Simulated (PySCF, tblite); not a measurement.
# C₃H₃Br₂FSi: geometry, infrared bands and NMR shifts

Aim: predict the infrared bands and NMR shifts of C₃H₃Br₂FSi (`F[Si@H](Br)C#CCBr`).

Programs: tblite 0.8.0 and PySCF 2.14.0, with density-fitted response routines of our own. Each step states its level of theory. These are calculated values for one molecule in the gas phase, unless marked as measured. Atoms count from 0, in the outputs and in this text.

## 1. Starting geometry

10 atoms, charge 0, multiplicity 1; geometry from: force field or distance geometry start.

Bonds of the start (Å): F0–Si1 1.61, Si1–Br2 2.23, Si1–C3 1.86, C3–C4 1.21, C4–C5 1.46, C5–Br6 1.95, Si1–H7 1.49, C5–H8 1.09, C5–H9 1.10.

## 2. Relaxing the molecule with GFN2-xTB

Job settings and geometry (Å):

```
{"job": {"kind": "relax", "xc": "GFN2-xTB", "basis": "xTB"}, "charge": 0, "multiplicity": 1}
F      2.762700    -0.602200    -1.561600
Si     2.235400     0.283400    -0.331100
Br     3.282900    -0.399500     1.519100
C      0.403000     0.009000    -0.119200
C     -0.779800    -0.168200     0.036000
C     -2.221100    -0.369300     0.196200
Br    -3.128600     1.348100     0.339800
H      2.558100     1.714000    -0.565400
H     -2.654600    -0.888800    -0.654600
H     -2.449200    -0.921700     1.118300
```

On the command line:

```sh
$ OMP_NUM_THREADS=1 python probes_run.py task.json out
```

The driver reads the jobs from task.json and runs them one after another.

Log:

```text
step      E/eV     max force
  0    -615.53080    0.911
  1    -615.55200    1.416
  2    -615.57738    0.522
  3    -615.58819    0.279
  4    -615.59461    0.145
  5    -615.59627    0.127
  6    -615.59842    0.121
  7    -615.59916    0.092
  8    -615.59980    0.068
  9    -615.60014    0.052
 10    -615.60050    0.057
 11    -615.60080    0.060
 12    -615.60108    0.042
 13    -615.60130    0.037
 14    -615.60147    0.036
 15    -615.60160    0.042
 16    -615.60171    0.037
 17    -615.60180    0.027
 18    -615.60188    0.024
 19    -615.60196    0.029
 20    -615.60203    0.025
 21    -615.60208    0.017
 22    -615.60211    0.015
 23    -615.60214    0.016
 24    -615.60217    0.021
 25    -615.60221    0.019
 26    -615.60224    0.026
 27    -615.60228    0.027
 28    -615.60231    0.022
 29    -615.60234    0.025
 30    -615.60237    0.015
 31    -615.60239    0.013
 32    -615.60240    0.012
 33    -615.60242    0.018
 34    -615.60245    0.026
 35    -615.60249    0.024
 36    -615.60252    0.016
 37    -615.60255    0.016
 38    -615.60258    0.022
 39    -615.60264    0.032
 40    -615.60270    0.031
 41    -615.60274    0.016
 42    -615.60275    0.005
```

The steps of the relaxation: (not every step is listed)

```
step  energy from step 0 (eV)  largest force (eV/Å)
   0                   0.0000                0.9105
   1                  -0.0212                1.4156
   2                  -0.0466                0.5218
   3                  -0.0574                0.2789
   4                  -0.0638                0.1449
   5                  -0.0655                0.1267
   6                  -0.0676                0.1207
   7                  -0.0684                0.0924
   8                  -0.0690                0.0685
  10                  -0.0697                0.0567
  12                  -0.0703                0.0424
  14                  -0.0707                0.0363
  16                  -0.0709                0.0368
  18                  -0.0711                0.0243
  20                  -0.0712                0.0254
  22                  -0.0713                0.0154
  24                  -0.0714                0.0215
  26                  -0.0714                0.0265
  28                  -0.0715                0.0218
  30                  -0.0716                0.0154
  32                  -0.0716                0.0124
  34                  -0.0716                0.0257
  36                  -0.0717                0.0163
  37                  -0.0717                0.0163
  38                  -0.0718                0.0218
  39                  -0.0718                0.0325
  40                  -0.0719                0.0306
  41                  -0.0719                0.0158
  42                  -0.0720                0.0046
```

Close pairs (by a distance rule), those that changed most:

```
   bond  before (Å)  after (Å)  change (Å)
 Si1–H7       1.485      1.441      -0.044
 C5–Br6       1.948      1.980      +0.032
  C4–C5       1.464      1.433      -0.031
 Si1–C3       1.865      1.836      -0.028
Si1–Br2       2.233      2.206      -0.027
  C5–H9       1.099      1.091      -0.008
 F0–Si1       1.605      1.600      -0.005
  C5–H8       1.087      1.091      +0.004
```

The next job starts from the end point, and lists it.

## 3. Infrared spectrum with GFN2-xTB

Job settings and geometry (Å):

```
{"job": {"kind": "ir", "xc": "GFN2-xTB", "basis": "xTB"}, "charge": 0, "multiplicity": 1}
F      2.727154    -0.578123    -1.524353
Si     2.199462     0.331599    -0.318171
Br     3.192135    -0.444691     1.492396
C      0.394901     0.040840    -0.140402
C     -0.778283    -0.181796     0.022111
C     -2.185554    -0.384573     0.204508
Br    -3.125488     1.353411     0.324856
H      2.603862     1.690248    -0.579510
H     -2.626569    -0.912679    -0.641709
H     -2.392738    -0.909581     1.137745
```

Log:

```text
mode    cm-1     km/mol
  1       8.9      7.30
  2      51.0      1.49
  3      58.6      8.03
  4     105.9      4.55
  5     169.9     16.16
  6     209.8     20.95
  7     283.8     65.09
  8     309.2      2.18
  9     362.5     12.42
 10     423.7     31.28
 11     574.2     15.98
 12     585.3     10.98
 13     643.1    137.03
 14     650.8    446.14
 15     844.2    200.96
 16     846.5     36.45
 17    1100.3      0.02
 18    1113.4     34.89
 19    1191.5     47.23
 20    1384.6      4.08
 21    2319.6    150.71
 22    2446.2    180.82
 23    2975.8      0.07
 24    2976.8      1.26
```

Which atoms move in the most intense modes:

```csv
cm⁻¹,km/mol,atoms
284,65.1,"C3 51 %, Si1 20 %, F0 14 %"
643,137.0,H7 88 %
651,446.1,"H7 62 %, Si1 26 %"
844,201.0,"F0 47 %, Si1 34 %"
846,36.5,"H8 27 %, H9 26 %, C5 23 %"
1192,47.2,"H9 38 %, H8 37 %, C5 21 %"
2320,150.7,"C4 52 %, C3 47 %"
2446,180.8,H7 97 %
```

## 4. Shielding tensors: PBE0/pcSseg-1

The job, as its differences from that of step 3:

```diff
@@ -1,2 +1,2 @@
-{"job": {"kind": "ir", "xc": "GFN2-xTB", "basis": "xTB"}, "charge": 0, "multiplicity": 1}
+{"job": {"kind": "nmr", "xc": "PBE0", "basis": "pcSseg-1"}, "charge": 0, "multiplicity": 1}
 F      2.727154    -0.578123    -1.524353
```

Level: GIAO PBE0/pcSseg-1 NMR shielding, non-relativistic, gas phase.

Log:

```text
coarse grid: 49336 points
cycle   1  E = -5652.1992834918  dE = -1.610e+00  |g| = 1.130e+00  |ddm| = 3.675e+00
cycle   2  E = -5652.1370874641  dE =  6.220e-02  |g| = 1.016e+00  |ddm| = 1.329e+00
cycle   3  E = -5652.2682344271  dE = -1.311e-01  |g| = 3.619e-01  |ddm| = 9.260e-01
cycle   4  E = -5652.2872457783  dE = -1.901e-02  |g| = 1.239e-01  |ddm| = 2.875e-01
cycle   5  E = -5652.2903702377  dE = -3.124e-03  |g| = 5.049e-02  |ddm| = 1.179e-01
cycle   6  E = -5652.2909256352  dE = -5.554e-04  |g| = 6.825e-03  |ddm| = 3.688e-02
cycle   7  E = -5652.2909361842  dE = -1.055e-05  |g| = 1.577e-03  |ddm| = 9.205e-03
cycle   8  E = -5652.2909367408  dE = -5.566e-07  |g| = 3.191e-04  |ddm| = 2.097e-03
final grid: 99424 points
cycle   9  E = -5652.2908900291  dE = -1.327e-08  |g| = 3.641e-04  |ddm| = 1.018e-03
cycle  10  E = -5652.2908899718  dE =  5.734e-08  |g| = 5.952e-04  |ddm| = 8.001e-04
cycle  11  E = -5652.2908900486  dE = -7.678e-08  |g| = 1.598e-04  |ddm| = 5.191e-04
cycle  12  E = -5652.2908900542  dE = -5.602e-09  |g| = 1.548e-05  |ddm| = 1.181e-04
cycle  13  E = -5652.2908900542  dE = -4.184e-11  |g| = 2.887e-06  |ddm| = 1.266e-05
converged SCF energy = -5652.2908900542

GIAO shielding tensors (ppm)
atom      isotropic    diamagn.    paramagn.     s11        s22        s33       span
  0 F      323.267     467.048    -143.781    280.261    325.176    364.363     84.102
  1 Si     365.733     876.950    -511.217    328.790    373.009    395.399     66.610
  2 Br    2480.746    3125.028    -644.282   2085.854   2516.765   2839.619    753.764
  3 C       92.667     258.952    -166.285     12.864     21.077    244.060    231.196
  4 C       75.203     267.995    -192.791    -29.488    -11.398    266.496    295.984
  5 C      156.985     244.571     -87.586    136.152    156.508    178.295     42.143
  6 Br    2066.506    3121.750   -1055.243   1349.220   1798.728   3051.571   1702.350
  7 H       26.097      27.412      -1.315     22.392     23.619     32.281      9.889
  8 H       27.537      26.548       0.990     20.467     27.088     35.057     14.590
  9 H       27.537      26.692       0.845     20.637     27.111     34.864     14.227
```

Run time: 57 s. Hardware: 1 thread of Arm Neoverse N1, shared host; peak memory 1 GiB.

Shifts follow as δ = σ(reference) − σ, with reference shieldings (ppm) from runs at the same level and on the same kind of geometry: 1H TMS 31.72, 13C TMS 186.9, 29Si TMS 349.2, 19F CFCl3 170.9, 79Br HBr 2622. The references are single molecules in the gas phase, so shifts against H2O, NH3, PH3, H3PO4 or CFCl3 are not on the usual liquid scales and can be off by tens of ppm.

```csv
atoms,environment,σ (ppm),δ (ppm),δ scaled to CDCl3
C4,alkyne carbon,75.2,111.7,107.1
C3,alkyne carbon,92.7,94.3,90.1
C5,propargylic sp3 CH2 bonded to Br,157.0,29.9,12.5
H7,"hydrogen on a silicon bonded to C, Br, F",26.10,5.62,–
H8,hydrogen on a propargylic sp3 CH2 bonded to Br,27.54,4.18,4.05
H9,hydrogen on a propargylic sp3 CH2 bonded to Br,27.54,4.18,4.05
F0,fluorine bonded to Si,323.3,-152.3,–
Si1,"silicon bonded to C, Br, F, H",365.7,-16.6,–
Br6,bromine bonded to C,2067,556,–
Br2,bromine bonded to Si,2481,141,–
```

The scaled column applies a straight-line fit of computed shieldings to shifts measured in CDCl3, with any fitted terms for Cl, Br or S neighbours, and one for carbons that bear F (root-mean-square error 0.16 ppm for H, 1.9 ppm for C).

Charges from the same density, by scheme (e):

```csv
atoms,Mulliken,IAO,Hirshfeld,ESP fit
F0,-0.39,-0.52,-0.19,-0.17
Si1,1.05,1.18,0.44,0.28
Br2,-0.34,-0.24,-0.09,-0.10
C3,-0.43,-0.38,-0.17,-0.26
C4,0.15,0.03,-0.01,0.29
C5,-0.21,-0.30,-0.03,-0.70
Br6,-0.14,-0.04,-0.04,-0.02
```

Mayer bond orders: F0–Si1 0.98, Si1–Br2 0.96, Si1–C3 1.00, C3–C4 2.43, C4–C5 1.05, C5–Br6 1.05.

## 5. Summary of results

| quantity | value |
| --- | --- |
| strongest single infrared mode (GFN2-xTB) | 651 cm⁻¹, 446 km/mol |
| zero-point energy (GFN2-xTB) | 30.9 kcal/mol |
| 13C shifts against TMS (PBE0/pcSseg-1) | 111.7, 94.3, 29.9 ppm |
| 1H shifts against TMS (PBE0/pcSseg-1) | 5.62, 4.18, 4.18 ppm |
| 19F shifts against CFCl3 (PBE0/pcSseg-1) | -152.3 ppm |
| 29Si shifts against TMS (PBE0/pcSseg-1) | -16.6 ppm |
| 79Br shifts against HBr (PBE0/pcSseg-1) | 556, 141 ppm |

In words: Over 42 steps the energy fell by 0.072 eV; of the close pairs, Si1–H7 changed most, 1.485 to 1.441 Å. All 24 modes are real, so the xTB geometry is a minimum. The strongest single mode, at 651 cm⁻¹, moves mainly H7. Unscaled tight-binding wavenumbers are off by several per cent, some by more. Its intensities can rank the bands wrongly. C5 stands next to heavy halogen, whose spin-orbit shielding this run leaves out, so the computed shift lies too far downfield, most of all for carbon beside Br or I. At PBE0/pcSseg-1: The largest span, 1702 ppm, is at Br6, where the paramagnetic term is -1055 ppm. Spin-orbit coupling is left out, which matters for shieldings and couplings at and beside the heavy atoms.
